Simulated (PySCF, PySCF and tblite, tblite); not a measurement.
# C₈H₇Br: telling isomers apart by computed NMR, part 2 of 2

PySCF and tblite. Atoms count from 0. The steps go on from the part before.

### 9 The ensemble, isomer B: properties at PBE0/pcSseg-1

Job settings and geometry (Å):

```
{"job": {"study": "conf", "smiles": "Brc1cccc2c1CC2", "search": {"seed": 3548, "n_embed": 45, "ff_keep": 10, "window": 2.5, "nmax": 4, "temps": [250, 298.15, 350], "t_ref": 298.15, "order": 0.0005}, "level": {"nmr": {"xc": "PBE0", "basis": "pcSseg-1"}, "j": {"xc": "B3LYP", "basis": {"default": "6-31G*", "H": "pcJ-1"}, "nuclei": ["H", "F", "P", "Si", "B"]}}, "kind": "conf"}, "charge": 0, "multiplicity": 1}
Br     1.606267     2.832695     0.929281
C      1.131417     1.073491     0.354958
C      2.121036     0.136387     0.058031
C      1.788904    -1.141881    -0.359164
C      0.464029    -1.557272    -0.503023
C     -0.491805    -0.618456    -0.205154
C     -0.171178     0.673446     0.215715
C     -1.611001     1.085253     0.339709
C     -1.973465    -0.353429    -0.128817
H      3.159308     0.415208     0.155856
H      2.587563    -1.835026    -0.578039
H      0.228133    -2.558368    -0.829441
H     -1.927948     1.334341     1.350911
H     -1.916706     1.881018    -0.337211
H     -2.495961    -0.405830    -1.082047
H     -2.506192    -0.952633     0.607024
```

Standard output:

```text
conformer  sym    E(xTB)   E(DFT)   G(298.15 K)  weight  dipole/D
    1     Cs      0.000    0.000    0.000   1.0000    1.951

mean shielding (ppm) by class
class atoms           250 K   298.15 K      350 K
  0 Br 0           2092.398   2092.398   2092.398
  1 C  1              49.04      49.04      49.04
  2 C  2             50.394     50.394     50.394
  3 C  3             53.059     53.059     53.059
  4 C  4             60.671     60.671     60.671
  5 C  5             33.917     33.917     33.917
  6 C  6             35.461     35.461     35.461
  7 C  7            156.534    156.534    156.534
  8 C  8            157.301    157.301    157.301
  9 H  9             24.137     24.137     24.137
 10 H  10            24.279     24.279     24.279
 11 H  11            24.494     24.494     24.494
 12 H  12,13         28.405     28.405     28.405
 13 H  14,15         28.496     28.496     28.496
```

Wall time 77 s (1 thread of Arm Neoverse V2, shared host). This counts the runs that the step sums up.

The search (ETKDG and KDG, MMFF94s, GFN2-xTB) embedded 45 structures, kept 1 distinct ones after the force field and 1 after xTB; 1 was carried on (window 2.5 kcal/mol at the search's own energies). Energies: PBE0/pcSseg-1 with D3(BJ).

Conformer by conformer (298 K):

| no. | group | mirror pair | ΔE xTB | ΔE DFT | ΔG | weight (%) | μ (D) | A, B, C (GHz) |
| --- | --- | --- | --- | --- | --- | --- | --- | --- |
| 1 | Cs | no | 0.00 | 0.00 | 0.00 | 100.0 | 1.95 | 2.18, 0.79, 0.59 |

Energies in kcal/mol. ΔG holds xTB vibrations and rotation, symmetry numbers and mirror pairs.

Shifts against references run at the same level (79Br HBr 2622, 1H TMS 31.72, 13C TMS 186.9 ppm of shielding), by class of atoms, at 298 K:

| atoms | environment | average |
| --- | --- | --- |
| C5 | substituted aromatic carbon | 153.0 |
| C6 | substituted aromatic carbon | 151.5 |
| C1 | aromatic carbon bearing bromine | 137.9 |
| C2 | aromatic CH | 136.5 |
| C3 | aromatic CH | 133.9 |
| C4 | aromatic CH | 126.3 |
| C7 | sp3 CH2 on an aromatic ring | 30.4 |
| C8 | sp3 CH2 on an aromatic ring | 29.6 |
| H9 | hydrogen on an aromatic CH | 7.58 |
| H10 | hydrogen on an aromatic CH | 7.44 |
| H11 | hydrogen on an aromatic CH | 7.22 |
| H12, H13 | hydrogen on an sp3 CH2 on an aromatic ring | 3.31 |
| H14, H15 | hydrogen on an sp3 CH2 on an aromatic ring | 3.22 |
| Br0 | bromine bonded to C | 530 |

Couplings (Hz, B3LYP/6-31G*+pcJ-1; one pair named for each class), from conformers that hold 100 % of the weight:

| pair | bonds | average |
| --- | --- | --- |
| H12–H13 | 2 | -15.8 |
| H14–H15 | 2 | -15.5 |
| H9–H10 | 3 | 10.0 |
| H10–H11 | 3 | 8.1 |
| H12–H15 | 3 | 6.9 |
| H12–H14 | 3 | 2.4 |
| H11–H14 | 4 | -1.2 |

Effective distances for nuclear Overhauser effects, ⟨r⁻⁶⟩^(−1/6) over all pairs of two classes (Å): H9···H10 2.43; H10···H11 2.48; H12···H14 2.66; H11···H14 3.48.

### 10 Shieldings, isomer B, conformer 1: HCTH407/pcSseg-1 in acetonitrile

Job settings and geometry (Å):

```
{"job": {"xc": "HCTH407", "basis": "pcSseg-1", "solvent": "acetonitrile", "grid": 3, "kind": "nmr", "pop": false}, "charge": 0, "multiplicity": 1}
Br     1.608213     2.840151     0.931598
C      1.137597     1.083892     0.358339
C      2.122376     0.138290     0.058575
C      1.792947    -1.144943    -0.360009
C      0.465539    -1.562944    -0.504828
C     -0.490007    -0.618486    -0.205117
C     -0.165084     0.672897     0.215854
C     -1.613055     1.087343     0.340393
C     -1.977739    -0.353026    -0.128691
H      3.165813     0.413981     0.155468
H      2.594926    -1.841517    -0.580264
H      0.228409    -2.567903    -0.832399
H     -1.936050     1.331865     1.353858
H     -1.924626     1.880851    -0.341152
H     -2.503176    -0.401188    -1.084117
H     -2.513683    -0.950320     0.611081
```

Standard output:

```text
coarse grid: 66080 points
cycle   1  E = -2884.1729861669  dE =  5.793e-02  |g| = 7.773e-01  |ddm| = 4.632e+00
cycle   2  E = -2884.0920271317  dE =  8.096e-02  |g| = 7.845e-01  |ddm| = 1.416e+00
cycle   3  E = -2884.2283957291  dE = -1.364e-01  |g| = 2.845e-01  |ddm| = 1.202e+00
cycle   4  E = -2884.2454716181  dE = -1.708e-02  |g| = 1.398e-01  |ddm| = 4.251e-01
cycle   5  E = -2884.2507657263  dE = -5.294e-03  |g| = 2.347e-02  |ddm| = 1.728e-01
cycle   6  E = -2884.2508966431  dE = -1.309e-04  |g| = 1.056e-02  |ddm| = 3.744e-02
cycle   7  E = -2884.2509191094  dE = -2.247e-05  |g| = 2.881e-03  |ddm| = 1.053e-02
cycle   8  E = -2884.2509211007  dE = -1.991e-06  |g| = 1.155e-03  |ddm| = 4.281e-03
final grid: 202024 points
cycle   9  E = -2884.2505508326  dE =  1.327e-06  |g| = 2.596e-03  |ddm| = 6.646e-03
cycle  10  E = -2884.2505421019  dE =  8.731e-06  |g| = 6.058e-03  |ddm| = 8.908e-03
cycle  11  E = -2884.2505527260  dE = -1.062e-05  |g| = 3.862e-04  |ddm| = 6.325e-03
cycle  12  E = -2884.2505527564  dE = -3.046e-08  |g| = 8.299e-05  |ddm| = 3.813e-04
cycle  13  E = -2884.2505527581  dE = -1.648e-09  |g| = 2.049e-05  |ddm| = 1.059e-04
cycle  14  E = -2884.2505527582  dE = -9.550e-11  |g| = 4.675e-06  |ddm| = 2.306e-05
converged SCF energy = -2884.2505527582

GIAO shielding tensors (ppm)
atom      isotropic    diamagn.    paramagn.     s11        s22        s33       span
  0 Br    2029.080    3126.302   -1097.222   1525.894   1704.793   2856.552   1330.658
  1 C       51.059     252.470    -201.410    -21.924     62.166    112.936    134.860
  2 C       53.239     246.697    -193.458    -39.936     49.891    149.761    189.697
  3 C       54.324     253.160    -198.836    -46.262     42.970    166.263    212.525
  4 C       62.070     250.530    -188.460    -27.577     41.732    172.056    199.633
  5 C       34.391     259.333    -224.943    -61.410     19.261    145.321    206.730
  6 C       37.225     255.141    -217.917    -54.467     24.715    141.425    195.892
  7 C      151.164     252.457    -101.293    144.514    145.284    163.695     19.181
  8 C      152.190     253.990    -101.800    146.887    147.887    161.795     14.908
  9 H       24.077      30.156      -6.079     19.271     23.236     29.726     10.455
 10 H       24.022      29.386      -5.364     20.474     24.964     26.627      6.154
 11 H       24.289      31.648      -7.359     21.296     24.805     26.765      5.470
 12 H       28.203      28.644      -0.441     23.769     27.863     32.976      9.206
 13 H       28.202      28.640      -0.438     23.771     27.860     32.975      9.204
 14 H       28.240      28.914      -0.674     24.358     26.499     33.865      9.508
 15 H       28.240      28.920      -0.680     24.359     26.498     33.862      9.503
```

Wall time 32 s (1 thread of Arm Neoverse V2, shared host).

In short: HOMO -6.17 eV, LUMO -1.48 eV; dipole 2.39 D.

### 11 Single-point energy, isomer B, conformer 1: M06-2X/def2-SVP in acetonitrile

Changed since step 10:

```diff
@@ -1,2 +1,2 @@
-{"job": {"xc": "HCTH407", "basis": "pcSseg-1", "solvent": "acetonitrile", "grid": 3, "kind": "nmr", "pop": false}, "charge": 0, "multiplicity": 1}
+{"job": {"xc": "M06-2X", "basis": "def2-SVP", "solvent": "acetonitrile", "kind": "sp"}, "charge": 0, "multiplicity": 1}
 Br     1.608213     2.840151     0.931598
```

Standard output:

```text
coarse grid: 66080 points
cycle   1  E = -2882.5240830979  dE =  9.804e-01  |g| = 3.141e-01  |ddm| = 5.154e+00
cycle   2  E = -2882.5351854452  dE = -1.110e-02  |g| = 2.978e-01  |ddm| = 8.400e-01
cycle   3  E = -2882.5562817968  dE = -2.110e-02  |g| = 6.632e-02  |ddm| = 4.005e-01
cycle   4  E = -2882.5574503197  dE = -1.169e-03  |g| = 2.333e-02  |ddm| = 1.122e-01
cycle   5  E = -2882.5575872544  dE = -1.369e-04  |g| = 4.351e-03  |ddm| = 2.912e-02
cycle   6  E = -2882.5575919471  dE = -4.693e-06  |g| = 1.197e-03  |ddm| = 6.525e-03
final grid: 140344 points
cycle   7  E = -2882.5566532766  dE = -3.831e-06  |g| = 1.677e-03  |ddm| = 1.626e-02
cycle   8  E = -2882.5566533952  dE = -1.186e-07  |g| = 1.646e-03  |ddm| = 4.001e-03
cycle   9  E = -2882.5566541121  dE = -7.168e-07  |g| = 2.560e-04  |ddm| = 2.013e-03
cycle  10  E = -2882.5566541304  dE = -1.830e-08  |g| = 8.907e-05  |ddm| = 3.974e-04
cycle  11  E = -2882.5566541334  dE = -3.010e-09  |g| = 2.726e-05  |ddm| = 2.034e-04
cycle  12  E = -2882.5566541336  dE = -2.110e-10  |g| = 7.409e-06  |ddm| = 4.236e-05
converged SCF energy = -2882.5566541336
```

Run time: 21 s. Hardware: 1 thread of Arm Neoverse V2, shared host.

Key values: HOMO -8.14 eV, LUMO 0.32 eV; dipole 2.57 D.

### 12 Averages, isomer B: properties at HCTH407/pcSseg-1 in acetonitrile

Job settings and geometry (Å):

```
{"job": {"study": "conf", "smiles": "Brc1cccc2c1CC2", "search": {"seed": 3548, "n_embed": 45, "ff_keep": 10, "window": 2.5, "nmax": 4, "temps": [250, 298.15, 350], "t_ref": 298.15, "order": 0.0005}, "level": {"nmr": {"xc": "HCTH407", "basis": "pcSseg-1", "solvent": "acetonitrile", "grid": 3}, "sp": {"xc": "M06-2X", "basis": "def2-SVP", "solvent": "acetonitrile"}, "alter": {"geometry": "GFN1-xTB"}, "change": "HCTH407/pcSseg-1; solvent acetonitrile; energies M06-2X/def2-SVP; grid level 3; GFN1-xTB geometries"}, "kind": "conf"}, "charge": 0, "multiplicity": 1}
Br     1.608213     2.840151     0.931598
C      1.137597     1.083892     0.358339
C      2.122376     0.138290     0.058575
C      1.792947    -1.144943    -0.360009
C      0.465539    -1.562944    -0.504828
C     -0.490007    -0.618486    -0.205117
C     -0.165084     0.672897     0.215854
C     -1.613055     1.087343     0.340393
C     -1.977739    -0.353026    -0.128691
H      3.165813     0.413981     0.155468
H      2.594926    -1.841517    -0.580264
H      0.228409    -2.567903    -0.832399
H     -1.936050     1.331865     1.353858
H     -1.924626     1.880851    -0.341152
H     -2.503176    -0.401188    -1.084117
H     -2.513683    -0.950320     0.611081
```

Standard output:

```text
conformer  sym    E(xTB)   E(DFT)   G(298.15 K)  weight  dipole/D
    1     Cs      0.000    0.000    0.000   1.0000    2.575

mean shielding (ppm) by class
class atoms           250 K   298.15 K      350 K
  0 Br 0            2029.08    2029.08    2029.08
  1 C  1             51.059     51.059     51.059
  2 C  2             53.239     53.239     53.239
  3 C  3             54.324     54.324     54.324
  4 C  4              62.07      62.07      62.07
  5 C  5             34.391     34.391     34.391
  6 C  6             37.225     37.225     37.225
  7 C  7            151.164    151.164    151.164
  8 C  8             152.19     152.19     152.19
  9 H  9             24.077     24.077     24.077
 10 H  10            24.022     24.022     24.022
 11 H  11            24.289     24.289     24.289
 12 H  12,13         28.202     28.202     28.202
 13 H  14,15          28.24      28.24      28.24
```

Run time: 53 s. Hardware: 1 thread of Arm Neoverse V2, shared host. This counts the runs that the step sums up.

Against the first level, at 298 K (shieldings, ppm; largest changes first):

| atoms | PBE0/pcSseg-1 | HCTH407/pcSseg-1 in acetonitrile | change |
| --- | --- | --- | --- |
| Br0 | 2092 | 2029 | -63 |
| C7 | 156.5 | 151.2 | -5.4 |
| C8 | 157.3 | 152.2 | -5.1 |
| C2 | 50.4 | 53.2 | +2.8 |
| C1 | 49.0 | 51.1 | +2.0 |
| C6 | 35.5 | 37.2 | +1.8 |
| C4 | 60.7 | 62.1 | +1.4 |
| C3 | 53.1 | 54.3 | +1.3 |
| C5 | 33.9 | 34.4 | +0.5 |
| H10 | 24.28 | 24.02 | -0.26 |

Weights: from PBE0/pcSseg-1 energies 1: 100 %; from M06-2X/def2-SVP in acetonitrile energies 1: 100 % (with a dispersion term where the level has one and the same thermal terms, so they don't follow from the SCF energies alone). Times: 77 s and 53 s.

### 13 The test of assignment

Job settings and geometry (Å):

```
{"job": {"study": "set", "relation": "regioisomers", "members": [{"smiles": "[Br:1][c:2]1[cH:3][cH:4][c:5]2[c:6]([cH:7]1)[CH2:8][CH2:9]2"}, {"smiles": "[Br:1][c:2]1[cH:3][cH:4][cH:5][c:6]2[c:7]1[CH2:8][CH2:9]2"}], "charge": 0, "search": {"seed": 3548, "n_embed": 45, "ff_keep": 10, "window": 2.5, "nmax": 4, "temps": [250, 298.15, 350], "t_ref": 298.15, "order": 0.0005}, "level": {"nmr": {"xc": "PBE0", "basis": "pcSseg-1"}, "j": {"xc": "B3LYP", "basis": {"default": "6-31G*", "H": "pcJ-1"}, "nuclei": ["H", "F", "P", "Si", "B"]}}, "dp4": {"C": [2.5, 10], "H": [0.15, 10]}, "second_levels": [{"nmr": {"xc": "HCTH407", "basis": "pcSseg-1", "solvent": "acetonitrile", "grid": 3}, "wide": true, "sp": {"xc": "M06-2X", "basis": "def2-SVP", "solvent": "acetonitrile"}, "alter": {"geometry": "GFN1-xTB"}, "change": "HCTH407/pcSseg-1; solvent acetonitrile; energies M06-2X/def2-SVP; grid level 3; GFN1-xTB geometries"}], "kind": "set"}, "charge": 0, "multiplicity": 1}
Br     3.738689    -1.265618     0.342192
C      2.002936    -0.495506     0.124423
C      1.916404     0.820648    -0.298798
C      0.677996     1.438551    -0.476920
C     -0.421866     0.663461    -0.207329
C     -0.316164    -0.661519     0.218586
C      0.889457    -1.290028     0.399614
C     -1.809042    -0.839413     0.302237
C     -1.927825     0.637342    -0.171817
H      2.824087     1.372321    -0.491975
H      0.619960     2.464019    -0.808091
H      0.997211    -2.312492     0.726833
H     -2.190265    -1.032203     1.303278
H     -2.219549    -1.576399    -0.385470
H     -2.379390     1.315275     0.550270
H     -2.410239     0.770506    -1.138444
```

Standard output:

```text
isomer  G rel   conformers  SMILES
A     1.151      1   Brc1ccc2c(c1)CC2
B     0.000      1   Brc1cccc2c1CC2

signals of isomer B at the second level: probabilities [0.00649, 0.99351]
```

The 2 candidates (regioisomers), with energies and dipoles from their ensembles above, at 298 K; shieldings at PBE0/pcSseg-1:

| isomer | SMILES | conformers | ΔE | ΔG | μ rms (D) |
| --- | --- | --- | --- | --- | --- |
| A | Brc1ccc2c(c1)CC2 | 1 | 1.13 | 1.15 | 2.44 |
| B | Brc1cccc2c1CC2 | 1 | 0.00 | 0.00 | 1.95 |

Energies in kcal/mol.

The signals of isomer B, computed at a second level (HCTH407/pcSseg-1 in acetonitrile on GFN1-xTB geometries), stand in for a spectrum. The test takes 8 C values, 7 H values (hydrogens on carbon alone). Each candidate's shieldings are matched to them as sorted lists by a straight-line fit, or by a shift alone where signals are few or close (slope 1; a small slope inflates the errors), and the errors are weighed by Student-t tails (C: width 2.5 ppm, H: width 0.15 ppm).

| candidate | C slope | C mean error | C largest | H slope | H mean error | H largest | P(C) | P(H) | P(all) |
| --- | --- | --- | --- | --- | --- | --- | --- | --- | --- |
| A | 1.06 | 2.1 | 4.7 | 1.03 | 0.02 | 0.07 | 0.5 | 57.6 | 0.6 |
| B | 1.06 | 0.7 | 1.9 | 1.01 | 0.03 | 0.06 | 99.5 | 42.4 | 99.4 |

Errors in ppm, probabilities in per cent.

### 14 Summary of results

What follows sums up all 2 parts.

| quantity | value |
| --- | --- |
| conformers, isomer A | 1; the first in weight is no. 1 (Cs), 100 % at 298 K |
| root-mean-square dipole, isomer A | 2.44 D |
| averaged 13C shifts, isomer A (PBE0/pcSseg-1) | 152.5, 149.8, 142.7, 136.2, 132.0, 129.0, 30.4, 30.1 ppm |
| averaged 1H shifts, isomer A (PBE0/pcSseg-1) | 7.63, 7.45, 7.28, 3.25, 3.23 ppm |
| conformers, isomer B | 1; the first in weight is no. 1 (Cs), 100 % at 298 K |
| root-mean-square dipole, isomer B | 1.95 D |
| averaged 13C shifts, isomer B (PBE0/pcSseg-1) | 153.0, 151.5, 137.9, 136.5, 133.9, 126.3, 30.4, 29.6 ppm |
| averaged 1H shifts, isomer B (PBE0/pcSseg-1) | 7.58, 7.44, 7.22, 3.31, 3.22 ppm |
| lowest in free energy | isomer B |
| signals of B (HCTH407/pcSseg-1 in acetonitrile on GFN1-xTB geometries) | best fit B, 99 % |

In words: The search found one conformer for isomer A in the window, so the averages are its own values. Spin-orbit coupling is left out, which matters at and beside the heavy atoms. The search found one conformer for isomer B in the window, so the averages are its own values. Going from PBE0/pcSseg-1 to HCTH407/pcSseg-1 in acetonitrile moves Br0 of isomer B most, by 63 ppm of raw shielding (the geometries differ too). The test names the right isomer, B, with 99 %. The stand-in spectrum is computed, so it shares conformers and some errors with the candidates; a measured one would test harder.
